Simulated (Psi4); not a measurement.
# BLYP/def2-SVP (core potential) run of SnCl2F2 (SMILES [F][Sn]([F])([Cl])[Cl])

Aim: the vertical ionisation energy of SnCl2F2 at BLYP/def2-SVP (core potential), from 2 runs. 

Program for the calculation: Psi4 1.11.

5 further runs of the same task are left out: 5 that didn't finish.

### Step 1. The structure to begin with

SnCl2F2: 5 atoms, total charge 0, spin state singlet. As SMILES, `[F][Sn]([F])([Cl])[Cl]`. The coordinates come from a PBE0-D4/def2-TZVP relaxation.

Bond lengths: F1–Sn2 1.887 Å, Sn2–F3 1.887 Å, Sn2–Cl4 2.271 Å, Sn2–Cl5 2.271 Å. Angles: F1–Sn2–F3 105.5°, F1–Sn2–Cl4 109.3°, F1–Sn2–Cl5 109.3°, F3–Sn2–Cl4 109.2°, F3–Sn2–Cl5 109.2°, Cl4–Sn2–Cl5 114.0°.

### Step 2. Energy and forces at BLYP/def2-SVP (core potential)

File calc.inp:

```
memory 2200 mb

molecule geom {
  0 1
  F     -0.136000    -0.318500     1.871500
  Sn     0.031600    -0.036600     0.013600
  F      1.509000    -1.080200    -0.523100
  Cl    -1.837700    -0.793000    -1.030000
  Cl     0.483000     2.154700    -0.373400
  symmetry c1
  no_reorient
  no_com
}

set globals {
  puream true
  e_convergence 1e-09
  d_convergence 1e-08
  scf_type pk
  dft_radial_points 99
  dft_spherical_points 590
}

E, wfn = gradient("blyp/def2-SVP", return_wfn=True)
oeprop(wfn, "QUADRUPOLE", "DIPOLE", "MAYER_INDICES", title="BLYP")
```

Started as:

```
$ psi4 -i calc.inp -o calc.out -n 1
```

calc.out:

```text
[...]
    !!!  WARNING: ECP capability is in beta. Please check occupations closely.  !!!
[...]
  Running in c1 symmetry.
[...]
  Nuclear repulsion =  435.160608896010217
[...]
  Multiplicity = 1
[...]
  Nalpha       = 37
  Nbeta        = 37
[...]
    Number of basis functions: 90
[...]
   @RKS iter   1: -1333.79634167056838   -1.15088e+00   7.87954e-03 ADIIS/DIIS
[...]
   @RKS iter  13: -1333.98195001225986   -1.36424e-12   1.92016e-09 DIIS
[...]
  @RKS Final Energy: -1333.98195001225986
   => Energetics <=
    Nuclear Repulsion Energy =            435.1606088960102170
    One-Electron Energy =               -2792.8962636926512459
    Two-Electron Energy =                1119.3057389385396618
    DFT Exchange-Correlation Energy =     -95.5520341541584628
    Empirical Dispersion Energy =           0.0000000000000000
    VV10 Nonlocal Energy =                  0.0000000000000000
    Total Energy =                      -1333.9819500122598583
[...]
  -Total Gradient:
     Atom            X                  Y                   Z
    ------   -----------------  -----------------  -----------------
       1        0.002664438081     0.004885415490    -0.031349205287
       2        0.005919693394    -0.005991849644     0.006054229181
       3       -0.024894037117     0.017630746315     0.008835840243
       4        0.021649444825     0.008735392608     0.012092924329
       5       -0.005209121261    -0.025391428101     0.004497523201
[...]
 Multipole Moments:
 ------------------------------------------------------------------------------------
     Multipole            Electronic (a.u.)      Nuclear  (a.u.)        Total (a.u.)
 ------------------------------------------------------------------------------------
 L = 1.  Multiply by 2.5417464519 to convert [e a0] to [Debye]
 Dipole X            :         18.5506926          -18.8551204           -0.3044278
 Dipole Y            :        -18.1269197           18.4350342            0.3081146
 Dipole Z            :         21.2794967          -21.5863415           -0.3068448
 Magnitude           :                                                    0.5308150
 L = 2.  Multiply by 1.3450342976 to convert [e a0^2] to [Debye ang]
 Quadrupole XX       :       -337.4389666          293.0397095          -44.3992571
 Quadrupole XY       :        -99.4991322          100.5628957            1.0637635
[...]
```

Run time: 12 s. Hardware: 1 thread of Intel Xeon 6975P-C (Granite Rapids), shared host; peak memory 0.82 GiB.

### Step 3. The doublet cation

File cl2f2sn.py:

```python
import psi4

psi4.set_memory('2200 MB')
psi4.set_num_threads(1)
psi4.core.set_output_file('psi4.out', False)

mol = psi4.geometry("""
1 2
F     -0.25700275    -0.60187777     3.53662244
Sn     0.05971535    -0.06916398     0.02570028
F      2.85159672    -2.04128216    -0.98851574
Cl    -3.47274970    -1.49855282    -1.94641791
Cl     0.91273772     4.07179288    -0.70562373
units bohr
symmetry c1
""")

options = {'reference': 'uks', 'puream': True, 'e_convergence': 1e-09, 'd_convergence': 1e-08, 'scf_type': 'pk', 'dft_radial_points': 99, 'dft_spherical_points': 590, 'maxiter': 100}
psi4.set_options(options)

result = psi4.gradient('blyp/def2-SVP', molecule=mol)
print('gradient / Eh bohr^-1')
print(result.np.round(6))
```

Started as:

```
$ python cl2f2sn.py
```

psi4.out (excerpt; [...] marks lines left out):

```text
[...]
    !!!  WARNING: ECP capability is in beta. Please check occupations closely.  !!!
[...]
  Running in c1 symmetry.
[...]
  Nuclear repulsion =  435.160609086283159
[...]
  Multiplicity = 2
[...]
  Nalpha       = 37
  Nbeta        = 36
[...]
    Number of basis functions: 90
[...]
   @UKS iter   1: -1333.34062910417606   -7.06079e-01   8.05497e-03 DIIS/ADIIS
[...]
   @UKS iter  37: -1333.56096248929362   -6.59384e-12   5.48000e-09 DIIS
[...]
   @S^2 Observed:                7.514413501E-01
[...]
  @UKS Final Energy: -1333.56096248929362
   => Energetics <=
    Nuclear Repulsion Energy =            435.1606090862831593
    One-Electron Energy =               -2775.4393020950842583
    Two-Electron Energy =                1101.8793614366736620
    DFT Exchange-Correlation Energy =     -95.1616309171662920
    Empirical Dispersion Energy =           0.0000000000000000
    VV10 Nonlocal Energy =                  0.0000000000000000
    Total Energy =                      -1333.5609624892936154
[...]
 Multipole Moments:
 ------------------------------------------------------------------------------------
     Multipole            Electronic (a.u.)      Nuclear  (a.u.)        Total (a.u.)
 ------------------------------------------------------------------------------------
 L = 1.  Multiply by 2.5417464519 to convert [e a0] to [Debye]
 Dipole X            :          7.3144961           -8.1149821           -0.8004860
 Dipole Y            :         -7.4022328            8.2122981            0.8100653
 Dipole Z            :          7.3817875           -8.1894411           -0.8076536
 Magnitude           :                                                    1.3961690
[...]
  -Total Gradient:
     Atom            X                  Y                   Z
    ------   -----------------  -----------------  -----------------
       1        0.004653875299     0.002620024316    -0.028207614145
       2       -0.011596983041     0.011737218531    -0.011649413444
       3       -0.022000064871     0.014949875675     0.010645794424
       4        0.034984237617     0.011256124426     0.020455338780
       5       -0.005909285212    -0.040696345266     0.008888584305
[...]
```

The script printed:

```text
gradient / Eh bohr^-1
[[ 0.004654  0.00262  -0.028208]
 [-0.011597  0.011737 -0.011649]
 [-0.022     0.01495   0.010646]
 [ 0.034984  0.011256  0.020455]
 [-0.005909 -0.040696  0.008889]]
```

Run time: 28 s. Hardware: 1 thread of Intel Xeon 6975P-C (Granite Rapids), shared host; peak memory 0.82 GiB.

### Step 4. Outcome

Level: BLYP/def2-SVP (core potential).

| quantity | value |
| --- | --- |
| singlet SnCl2F2: total energy | -1333.98195 Eh |
| singlet SnCl2F2: dipole moment | 1.35 D |
| singlet SnCl2F2: HOMO energy | -8.24 eV |
| singlet SnCl2F2: LUMO energy | -3.85 eV |
| singlet SnCl2F2: HOMO–LUMO gap | 4.39 eV |
| singlet SnCl2F2: largest force on an atom | 1.637 eV/Å |
| doublet cation: total energy | -1333.56096 Eh |
| doublet cation: HOMO energy (highest over α and β) | -14.59 eV |
| doublet cation: LUMO energy (lowest over α and β) | -14.58 eV |
| doublet cation: ⟨S²⟩ | 0.751 |
| doublet cation: largest force on an atom | 2.163 eV/Å |
| vertical ionisation energy (to the doublet cation) | 11.456 eV |

What this shows: The vertical ionisation energy comes to 11.46 eV (1105 kJ/mol). The largest force (singlet SnCl2F2) is 1.64 eV/Å: the shape isn't a stationary point for this species at this level. −ε(HOMO) before ionisation, 8.24 eV, is 3.22 eV below this ionisation energy.
